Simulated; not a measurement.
**Mn3P2: from a guess to a relaxed structure**

Where does this trial cell of Mn3P2 go when cell and atoms are let free?

Method: DFT PBE, scalar-relativistic, plane waves, PAW.

1 further run of the same task is left out (it didn't finish).

### 1 The system as given

The structure is trigonal, space group P-3m1 (No. 164). The conventional cell has a = 4.085 Å, b = 4.085 Å, c = 6.459 Å, α = 90.00°, β = 90.00°, γ = 120.00°. Around Mn (site symmetry 3m) lie 4 P at 2.51 to 2.55 Å. Around Mn (site symmetry -3m) lie 6 P at 2.80 Å. Around P (site symmetry 3m) lie 7 Mn at 2.51 to 2.80 Å.

Structure file:

```
CELL_PARAMETERS angstrom
4.08540 0.00000 0.00000
-2.04270 3.53806 0.00000
0.00000 0.00000 6.45889
ATOMIC_POSITIONS crystal
Mn 0.33333 0.66667 0.63000
Mn 0.66667 0.33333 0.37000
Mn 0.00000 0.00000 0.00000
P 0.33333 0.66667 0.23500
P 0.66667 0.33333 0.76500
```

The cell is invented: species swapped into a database cell of Mg3Sb2 (P-3m1, No. 164), with Mn on the Mg sites and P on the Sb sites. Lengths come from tabulated atomic sizes and are only a guess.

### 2 Probe: one point on a coarse mesh

input.yaml

```yaml
crystal:
  lattice:
    - [4.08539776, 0.0, 0.0]
    - [-2.04269888, 3.53805825, 0.0]
    - [0.0, 0.0, 6.45888625]
  atoms:
    - { symbol: Mn, position: [0.33333333, 0.66666667, 0.63], spin: -4.0 }
    - { symbol: Mn, position: [0.66666667, 0.33333333, 0.37], spin: -4.0 }
    - { symbol: Mn, position: [0.0, 0.0, 0.0], spin: 4.0 }
    - { symbol: P, position: [0.33333333, 0.66666667, 0.235] }
    - { symbol: P, position: [0.66666667, 0.33333333, 0.765] }
basis:
  ecutwfc: 420
kpoints:
  mp_grid: { grid: [6, 6, 4] }
hamiltonian:
  xc: pbe
scf:
  occupations: { method: gaussian, width: 0.1 }
  lower_state_search: "off"
output:
  forces: true
  stress: true
  eigenvalues: true
  populations: true
magnetization:
  spin_polarized: true
```

Run with:

```bash
$ dft run input.yaml --threads 1 --pin off --max-ram 2560MiB --backend cpu --events-out ev --progress --plain --runs-dir out
```

The program printed (excerpt; [...] marks lines left out):

```text
[...]
SCF converged after 12 iterations
Magnetization: -3.7926 μB (25.6037 up, 29.3963 down)
Absolute magnetization: 12.2885 μB (∫|ρ↑−ρ↓|, with the PAW one-centre terms)
Spin contamination: 4.2332 ħ² per cell (⟨S²⟩ above its minimum at these occupations)
Per-site moments (μB) at R_I (Å): [(-3.634027616431634, 1.0373196321862206), (-3.6340276164316325, 1.0373196321862206), (3.9545891402755387, 1.1570110016124846), (0.028966898963699396, 1.0373196321862206), (0.02896689896369944, 1.0373196321862206)]
Free energy (F): -13207.760603 eV
[...]
E sigma→0 (E₀):  -13207.754089 eV
Entropy (-TS):   -0.013029 eV (-2.606 meV/atom)
Fermi energy:    9.606190 eV
[...]
--- Forces (eV/Å), atoms counted from 1 ---
  atom   1  Mn    -0.00000000     0.00000000     0.59735347
  atom   2  Mn     0.00000000    -0.00000000    -0.59735347
  atom   3  Mn    -0.00000000     0.00000000     0.00000000
  atom   4  P     -0.00000000    -0.00000000     0.41279878
  atom   5  P      0.00000000     0.00000000    -0.41279878
[...]
--- Stress (GPa, compression-positive) ---
      -11.689514      -0.000000       0.000000
       -0.000000     -11.689514      -0.000000
        0.000000      -0.000000     -11.629423
  P = ⅓ Tr σ = -11.6695 GPa (-116.695 kbar)
--- Band table (eV; the first three rows and the last of 48) ---
[...]
--- Löwdin populations: 5 sites ---
  site symbol       q [e]    m [muB]
     0     Mn     14.2335    -3.9297
     1     Mn     14.2335    -3.9297
     2     Mn     14.1442     4.1293
     3      P      5.9250    -0.0020
     4      P      5.9250    -0.0020
  spilling = 0.009796 (of n_electrons = 55.000000)
```

Run time: 30 s. Hardware: 1 thread of Arm Neoverse N1, shared host; peak memory 0.44 GiB.

Per atom:

```
atom  moment in the atom's sphere (μB)  Löwdin electrons
 Mn1                             -3.63             14.23
 Mn2                             -3.63             14.23
 Mn3                              3.95             14.14
  P4                              0.03              5.92
  P5                              0.03              5.92
```

The Löwdin counts miss 0.54 of the 55 electrons, which the atomic orbitals do not span, so they are no charges.

The probe gives pressure -11.7 GPa, largest force 0.60 eV/Å, gap on this mesh none (metal). A guess like this is first relaxed loosely on the coarse mesh.

### 3 A loose first relaxation

Edit input.yaml of step 2 so:

```diff
@@ -27 +27,6 @@
   spin_polarized: true
+relax:
+  adjacent_minimum: "off"
+  f_tol: 0.04
+  max_steps: 70
+  cell: { stress_tol: 0.4 }
```

Run with:

```bash
$ dft run input.yaml --threads 1 --pin off --max-ram 2560MiB --backend cpu --events-out ev --progress --plain --runs-dir out
```

The program printed:

```text
Warning: RAYON_NUM_THREADS=1 ignored (pool sized by the plan → 1); use --threads N
Engine: dft, aarch64-unknown-linux-gnu
Pseudopotentials: kind: paw
Pseudopotential: Mn, paw, valence charge 15, recommended cutoff 420 eV (normal), Mn.paw
Pseudopotential: P, paw, valence charge 5, recommended cutoff 420 eV (normal), P.paw
Functional definition: PBE
  parameter kappa = 0.804
  parameter beta = 0.06672455060314922
  exchange = pbe_x(kappa = kappa, mu = beta*pi^2/3)
  correlation = pbe_c(beta = beta)
Crystal: 5 atoms, lattice volume = 93.359 Å³
Basis set: ecut = 420 eV, 1797 PW (Γ), exchange–correlation on 60×60×90 points (8 copies of the dense FFT grid, shifted against one another)
Bands: 41, of which v1, the nominal top of the filled ones, is band 28 counted from 1 (27 counted from 0)
Symmetry: 12 space group operations
Space group: P-3m1 (ITA 164), of the structure as read, at distance tolerance 4.5e-5 Å
Magnetic group: BNS 164.85 (UNI 1315), of the structure as read, at distance tolerance 4.5e-5 Å
k-points: 24 of 144
Non-local potential: Mn, projectors of the file, l = 0: 3, l = 1: 2, l = 2: 3, l = 3: 1
Non-local potential: P, projectors of the file, l = 0: 2, l = 1: 2, l = 2: 2
PAW form: soft (Blöchl's): semilocal exchange-correlation on the pseudo side does not see the compensation charge
PAW one-centre angular grid: Mn, 590 points (default); XC on 64 Gauss nodes
PAW one-centre angular grid: P, 110 points (default); XC on 64 Gauss nodes
Initial density: superposition of atomic densities (chi_scale 0.1, normalization cell, long waves kept (reshape's long-wave potential 0.03 eV rms))
Starting moments: Σ|m| = 12 μB on 3 of 5 sites
Initial wavefunctions: pseudopotential atomic-orbital guess
Functional: x = pbe(κ = 0.804, μ = 0.2195149727645171), c = pbe(β = 0.06672455060314922)
SCF iter   1: F=—  HF=-13209.163939 eV  |F-HF|=—  |Δ(HF+E_count)|=         —  Δρ=6.94e-2 (↑6.94e-2 ↓3.84e-2)  dr2=1.24e1  dr2_m=3.84e-1  M=-2.796 μB ∫|m|=11.241 μB  β_m=0.30  ethr=3.10e-3  ⟨swp⟩=6.4  Hψ=7784  notcnv=0  defer=11
preconditioner: auto → Kerker (q_TF=auto, 2.498 Å⁻¹)  [metal: Δε(μ)=0.007 eV  Ē_g=6.851 eV  σ=0.100 eV  W_gap=0.04  n_scr=22 (ndim 8)  ℏωp=21.4 eV  f_vac=0.000  D(μ)=6.27/eV (n_scr^D=66)]
spin=Collinear: Kerker preconditioning applied to the charge; magnetization (m = ρ↑ − ρ↓) channel mixes plain (no charge-response kernel on spin).
SCF iter   2: F=—  HF=-13207.931259 eV  |F-HF|=—  |Δ(HF+E_count)|=    1.23e0  Δρ=2.36e-2 (↑2.36e-2 ↓1.28e-2)  dr2=1.06e0  dr2_m=5.00e-2  M=-3.606 μB ∫|m|=11.913 μB  β_m=0.30  ethr=3.10e-3  ⟨swp⟩=3.0  Hψ=4025  notcnv=0  defer=259
Mixer restart at iter 2: flushing history
spin-set hold released at iteration 2 (the charge has settled, or the pull on large starting moments outlasts its swing): the magnetisation degrees of freedom join the quasi-Newton model from the next iteration; the mixer history was flushed
SCF iter   3: F=—  HF=-13207.836708 eV  |F-HF|=—  |Δ(HF+E_count)|=   9.46e-2  Δρ=1.10e-2 (↑1.10e-2 ↓1.07e-2)  dr2=9.00e-1  dr2_m=2.89e-2  M=-3.504 μB ∫|m|=11.959 μB  β_m=0.34  ethr=1.93e-3  ⟨swp⟩=2.3  Hψ=2770  notcnv=0  defer=260
SCF iter   4: F=—  HF=-13207.791483 eV  |F-HF|=—  |Δ(HF+E_count)|=   4.52e-2  Δρ=1.07e-2 (↑1.07e-2 ↓5.92e-3)  dr2=3.14e-1  dr2_m=1.78e-2  M=-3.611 μB ∫|m|=12.044 μB  β_m=0.51  ethr=1.64e-3  ⟨swp⟩=2.0  Hψ=2162  notcnv=0  defer=260
SCF iter   5: F=—  HF=-13207.761265 eV  |F-HF|=—  |Δ(HF+E_count)|=   3.02e-2  Δρ=4.01e-3 (↑4.01e-3 ↓3.60e-3)  dr2=4.98e-2  dr2_m=4.51e-3  M=-3.703 μB ∫|m|=12.180 μB  β_m=0.65  ethr=5.71e-4  ⟨swp⟩=2.1  Hψ=2776  notcnv=0  defer=260
SCF iter   6: F=—  HF=-13207.761979 eV  |F-HF|=—  |Δ(HF+E_count)|=   7.14e-4  Δρ=3.35e-3 (↑3.35e-3 ↓1.67e-3)  dr2=1.96e-2  dr2_m=1.13e-3  M=-3.771 μB ∫|m|=12.269 μB  β_m=0.60  ethr=9.06e-5  ⟨swp⟩=2.0  Hψ=2785  notcnv=0  defer=260
SCF iter   7: F=—  HF=-13207.760201 eV  |F-HF|=—  |Δ(HF+E_count)|=   1.78e-3  Δρ=9.04e-4 (↑4.04e-4 ↓9.04e-4)  dr2=1.43e-3  dr2_m=1.46e-4  M=-3.780 μB ∫|m|=12.275 μB  β_m=0.72  ethr=3.57e-5  ⟨swp⟩=2.2  Hψ=2847  notcnv=0  defer=260
SCF iter   8: F=—  HF=-13207.760530 eV  |F-HF|=—  |Δ(HF+E_count)|=   3.29e-4  Δρ=2.70e-4 (↑1.73e-4 ↓2.70e-4)  dr2=2.49e-4  dr2_m=1.08e-5  M=-3.792 μB ∫|m|=12.287 μB  β_m=0.84  ethr=2.61e-6  ⟨swp⟩=2.0  Hψ=2401  notcnv=0  defer=260
SCF iter   9: F=—  HF=-13207.760589 eV  |F-HF|=—  |Δ(HF+E_count)|=   5.87e-5  Δρ=1.77e-4 (↑1.51e-4 ↓1.77e-4)  dr2=1.71e-4  dr2_m=6.29e-7  M=-3.794 μB ∫|m|=12.288 μB  β_m=0.92  ethr=4.52e-7  ⟨swp⟩=2.0  Hψ=2328  notcnv=0  defer=260
SCF iter  10: F=—  HF=-13207.760586 eV  |F-HF|=—  |Δ(HF+E_count)|=   2.73e-6  Δρ=2.58e-5 (↑2.58e-5 ↓2.34e-5)  dr2=3.04e-6  dr2_m=1.22e-7  M=-3.793 μB ∫|m|=12.288 μB  β_m=0.96  ethr=3.12e-7  ⟨swp⟩=1.4  Hψ=1751  notcnv=0  defer=260
SCF iter  11: F=—  HF=-13207.760603 eV  |F-HF|=—  |Δ(HF+E_count)|=   1.71e-5  Δρ=1.42e-5 (↑1.42e-5 ↓8.39e-6)  dr2=6.11e-7  dr2_m=1.31e-8  M=-3.793 μB ∫|m|=12.287 μB  β_m=0.98  ethr=5.53e-9  ⟨swp⟩=2.1  Hψ=2629  notcnv=0  defer=260
iter 12 did not close the SCF: its close was put off until two iterations running show no level that it waits for move by more than its bar (scf_convergence_deferred on its scf_iter line)
SCF iter  12: F=-13207.760603 eV  HF=-13207.760603 eV  |F-HF|=5.45e-9  |Δ(HF+E_count)|=   2.07e-9  Δρ=2.59e-6 (↑2.44e-6 ↓2.59e-6)  dr2=3.23e-8  dr2_m=1.51e-9  M=-3.793 μB ∫|m|=12.287 μB  β_m=0.99  ethr=1.82e-10  ⟨swp⟩=10.2  Hψ=11101  notcnv=0
iter 13 did not close the SCF: its close was put off until two iterations running show no level that it waits for move by more than its bar (scf_convergence_deferred on its scf_iter line)
SCF iter  13: F=-13207.760603 eV  HF=-13207.760603 eV  |F-HF|=1.19e-8  |Δ(HF+E_count)|=   5.68e-9  Δρ=2.07e-6 (↑2.07e-6 ↓1.55e-6)  dr2=1.49e-8  dr2_m=1.36e-10  M=-3.793 μB ∫|m|=12.287 μB  β_m=0.98  ethr=5.87e-11  ⟨swp⟩=2.0  Hψ=5786  notcnv=0
SCF iter  14: F=-13207.760603 eV  HF=-13207.760603 eV  |F-HF|=3.17e-10  |Δ(HF+E_count)|=  3.53e-10  Δρ=3.90e-7 (↑3.90e-7 ↓3.28e-7)  dr2=4.79e-10  dr2_m=6.23e-12  M=-3.793 μB ∫|m|=12.287 μB  ethr=2.70e-11  ⟨swp⟩=2.0  Hψ=4439  notcnv=0
SCF 1 converged in 14 iterations: F = -13207.760603 eV  dr2 = 4.79e-10
relax step   1: F+E_penalty+E_count = -13207.76060333 eV  Δ(F+E_penalty+E_count) = +0.000e0 eV  max|allowed force component| = 5.973e-1 eV/Å  Δτ_max = 0.0000 Å  P = -11.670 GPa  Ω = 93.359 Å³  (14 SCF iters, dr2 threshold 1.00e-7 eV, accepted)
[... from here on, the SCF cycles and remarks between the steps are left out ...]
relax step   2: F+E_penalty+E_count = -13208.51669662 eV  Δ(F+E_penalty+E_count) = -7.561e-1 eV  max|allowed force component| = 8.055e-1 eV/Å  Δτ_max = 0.0599 Å  P = -13.195 GPa  Ω = 83.490 Å³  energy of the carried Pulay correction = +2.676e-3 eV  (15 SCF iters, dr2 threshold 5.00e-7 eV, accepted)
relax step   3: F+E_penalty+E_count = -13209.38828431 eV  Δ(F+E_penalty+E_count) = -8.716e-1 eV  max|allowed force component| = 6.931e-1 eV/Å  Δτ_max = 0.0368 Å  P = -11.514 GPa  Ω = 73.508 Å³  energy of the carried Pulay correction = +5.706e-3 eV  (13 SCF iters, dr2 threshold 5.00e-7 eV, accepted)
relax step   4: F+E_penalty+E_count = -13209.73301194 eV  Δ(F+E_penalty+E_count) = -3.447e-1 eV  max|allowed force component| = 5.500e-1 eV/Å  Δτ_max = 0.0473 Å  P = +3.223 GPa  Ω = 63.764 Å³  energy of the carried Pulay correction = +9.036e-3 eV  (14 SCF iters, dr2 threshold 5.00e-7 eV, accepted)
relax step   5: F+E_penalty+E_count = -13209.76516446 eV  Δ(F+E_penalty+E_count) = -3.215e-2 eV  max|allowed force component| = 1.666e-2 eV/Å  Δτ_max = 0.0402 Å  P = +0.351 GPa  Ω = 64.443 Å³  energy of the carried Pulay correction = +8.791e-3 eV  (12 SCF iters, dr2 threshold 5.00e-7 eV, accepted)
relax step   6: F+E_penalty+E_count = -13209.76578025 eV  Δ(F+E_penalty+E_count) = -6.158e-4 eV  max|allowed force component| = 3.922e-3 eV/Å  Δτ_max = 0.0042 Å  P = +0.227 GPa  Ω = 64.460 Å³  energy of the carried Pulay correction = +8.785e-3 eV  (7 SCF iters, dr2 threshold 5.00e-7 eV, accepted)
relax step   7: F+E_penalty+E_count = -13209.76021029 eV  Δ(F+E_penalty+E_count) = +5.570e-3 eV  max|allowed force component| = 4.532e-3 eV/Å  Δτ_max = 0.0000 Å  P = +0.185 GPa  Ω = 64.460 Å³  stress off target by 2.41e-1 GPa  SCF on the basis re-selected at this cell (its energy is not comparable with the rows above)  (8 SCF iters)
basis re-selected at this cell: Δ(F+E_penalty+E_count) = +5.570e-3 eV, ΔP = -0.042 GPa vs the last step (what re-selecting the basis moved, of the pressure what is left beyond the Pulay correction that the steps carried, after the strain that the cell walked since its last selection, with what the two solves' SCF thresholds leave and, on support functions, any second-order correction that the steps lacked; it is no measure of the basis error at this ecutwfc). The dense FFT grid was sized anew with the basis: this SCF ran on 25×25×40 points, the steps before it on 30×30×45, so part of this shift can come from that change (see relax.cell in the input reference). This SCF's stress stands 2.41e-1 GPa from its target on what of the cell is left free (relax.cell.stress_tol is 4.00e-1 GPa) and its largest allowed force component is 4.53e-3 eV/Å (relax.f_tol is 4.00e-2 eV/Å): within both
SCF converged after 8 iterations
Magnetization: -0.7922 μB (27.1039 up, 27.8961 down)
Absolute magnetization: 6.2297 μB (∫|ρ↑−ρ↓|, with the PAW one-centre terms)
Spin contamination: 2.2586 ħ² per cell (⟨S²⟩ above its minimum at these occupations)
Per-site moments (μB) at R_I (Å): [(-1.5292737012922442, 0.9153945921349332), (-1.5292737012922446, 0.9153945921349332), (2.4654141980728754, 1.0233351924772305), (0.02532585219307077, 0.9153945921349332), (0.025325852193070795, 0.9153945921349332)]
Free energy (F): -13209.760210 eV
Harris-Foulkes:  -13209.760210 eV  (|F-HF|=7.11e-10)
Internal energy: -13209.740597 eV  (E = F + TS)
E sigma→0 (E₀):  -13209.750404 eV
Entropy (-TS):   -0.019613 eV (-3.923 meV/atom)
Fermi energy:    15.087411 eV
--- Per-component energies (eV) ---
  E_band       = -631.058475
  E_kinetic    = 1075.123697
  E_local      = -6345.467041  (includes V_loc(G=0)·N_el)
  E_nonlocal   = 791.848259
  E_hartree    = 2665.274026
  E_xc         = -470.527945
  E_vxc        = -566.886274  (∫ρ·V_xc dr)
  E_paw        = -5041.478734  (= ΣΔE_a)
  E_vpaw       = -916.226849  (= ΣTr[D̂ρ^β])
  E_aug_tail   = -0.000022  (compensation charges beyond the density's cutoff)
  E_ewald      = -5884.512837
  E_smearing   = -0.019613  (= −TS)
  E_closure    = -0.000000  (closes the sum)
  Σ components = -13209.760210   (vs F -13209.760210, Δ=0.00e0)
--- Forces (eV/Å), atoms counted from 1 ---
  atom   1  Mn    -0.00000000    -0.00000000     0.00453152
  atom   2  Mn     0.00000000     0.00000000    -0.00453152
  atom   3  Mn     0.00000000     0.00000000     0.00000000
  atom   4  P     -0.00000000     0.00000000     0.00232046
  atom   5  P      0.00000000     0.00000000    -0.00232046
  max |Σ_I F_I| component: 8.67e-19 eV/Å
--- Stress (GPa, compression-positive) ---
        0.241032       0.000000      -0.000000
        0.000000       0.241032       0.000000
       -0.000000       0.000000       0.071844
  P = ⅓ Tr σ = 0.1846 GPa (1.846 kbar)
--- Band table (eV; the first three rows and the last of 48) ---
  k-point 0 ↑: bands = ["-65.5154", "-63.0277", "-62.9957", "-34.4687", "-34.1829", "-34.1829", "-31.9266", "-31.8571", "-31.8571", "-31.8329", "-31.7802", "-31.7802", "1.5761", "4.0657", "8.3040", "10.4798", "10.4798", "11.4885", "11.4885", "12.1936", "12.1936", "12.8378", "13.0433", "13.8920", "13.8920", "15.0167", "15.0167", "15.4475", "15.4475", "15.8487", "17.4156", "18.7002", "18.7002", "19.1440", "19.1440", "19.9460", "20.7263", "21.8995", "21.8995", "23.8372", "23.9190"]
[... 3 lines left out ...]
--- Relaxed structure (6 steps of the walk, 6 accepted, 1 SCFs on fresh bases) ---
  F+E_penalty+E_count = -13209.76021029 eV   max|allowed force component| = 4.532e-3 eV/Å   (the final SCF, on the basis selected at the relaxed cell)
  cell:  # Å, volume = 64.4599 Å³
    - [3.6747826623785707, 1.084016424915477e-34, 7.472934466943493e-17]
    - [-1.8373913311892853, 3.182455139006456, -3.736467233471747e-17]
    - [1.1814475964197083e-16, -4.3873180337983464e-33, 5.511825811493879]
  atoms:
    - { symbol: Mn, position: [0.3333333333333333, 0.6666666666666666, 0.6487029216709997] }
    - { symbol: Mn, position: [0.6666666666666666, 0.3333333333333333, 0.3512970783290003] }
    - { symbol: Mn, position: [1.0462934507365345e-34, 4.9898437474037495e-36, 5.371587016188147e-20] }
    - { symbol: P, position: [0.3333333333333333, 0.6666666666666666, 0.23326660875740252] }
    - { symbol: P, position: [0.6666666666666666, 0.3333333333333333, 0.7667333912425974] }
--- Löwdin populations: 5 sites ---
  site symbol       q [e]    m [muB]
     0     Mn     14.6617    -1.7315
     1     Mn     14.6617    -1.7315
     2     Mn     14.4821     2.6408
     3      P      5.2510     0.0368
     4      P      5.2510     0.0368
  spilling = 0.012590 (of n_electrons = 55.000000)
```

Run time: 3.2 min. Hardware: 1 thread of Arm Neoverse N1, shared host; peak memory 0.47 GiB.

Step by step:

| step | energy from step 1 (eV/cell) | largest force component (eV/Å) | pressure (GPa) | volume (Å³) |
| --- | --- | --- | --- | --- |
| 1 | 0.0000 | 0.5973 | -11.67 | 93.36 |
| 2 | -0.7561 | 0.8055 | -13.20 | 83.49 |
| 3 | -1.6277 | 0.6931 | -11.51 | 73.51 |
| 4 | -1.9724 | 0.5500 | 3.22 | 63.76 |
| 5 | -2.0046 | 0.0167 | 0.35 | 64.44 |
| 6 | -2.0052 | 0.0039 | 0.23 | 64.46 |
| 7 | -1.9996 | 0.0045 | 0.18 | 64.46 |

Step 1 is the start. Step 7 repeats the geometry before it on a plane-wave basis chosen anew for that cell, so its energy need not be comparable with the rows above.

|  | before | after | change |
| --- | --- | --- | --- |
| a (Å) | 4.085 | 3.675 | -10.1 % |
| b (Å) | 4.085 | 3.675 | -10.1 % |
| c (Å) | 6.459 | 5.512 | -14.7 % |
| volume (Å³/atom) | 18.67 | 12.89 | -31.0 % |
| shortest distance (Å) | 2.515 | 2.219 | -11.8 % |
| space group (0.01 Å) | P-3m1 | P-3m1 | same |

The run keeps the 12 symmetry operations of the start, so it could not have lowered the symmetry.

Site by site:

```
atom  moment in the atom's sphere (μB)  Löwdin electrons
 Mn1                             -1.53             14.66
 Mn2                             -1.53             14.66
 Mn3                              2.47             14.48
  P4                              0.03              5.25
  P5                              0.03              5.25
```

The Löwdin counts miss 0.69 of the 55 electrons, which the atomic orbitals do not span, so they are no charges.

(Continued in part 2 of 2.)
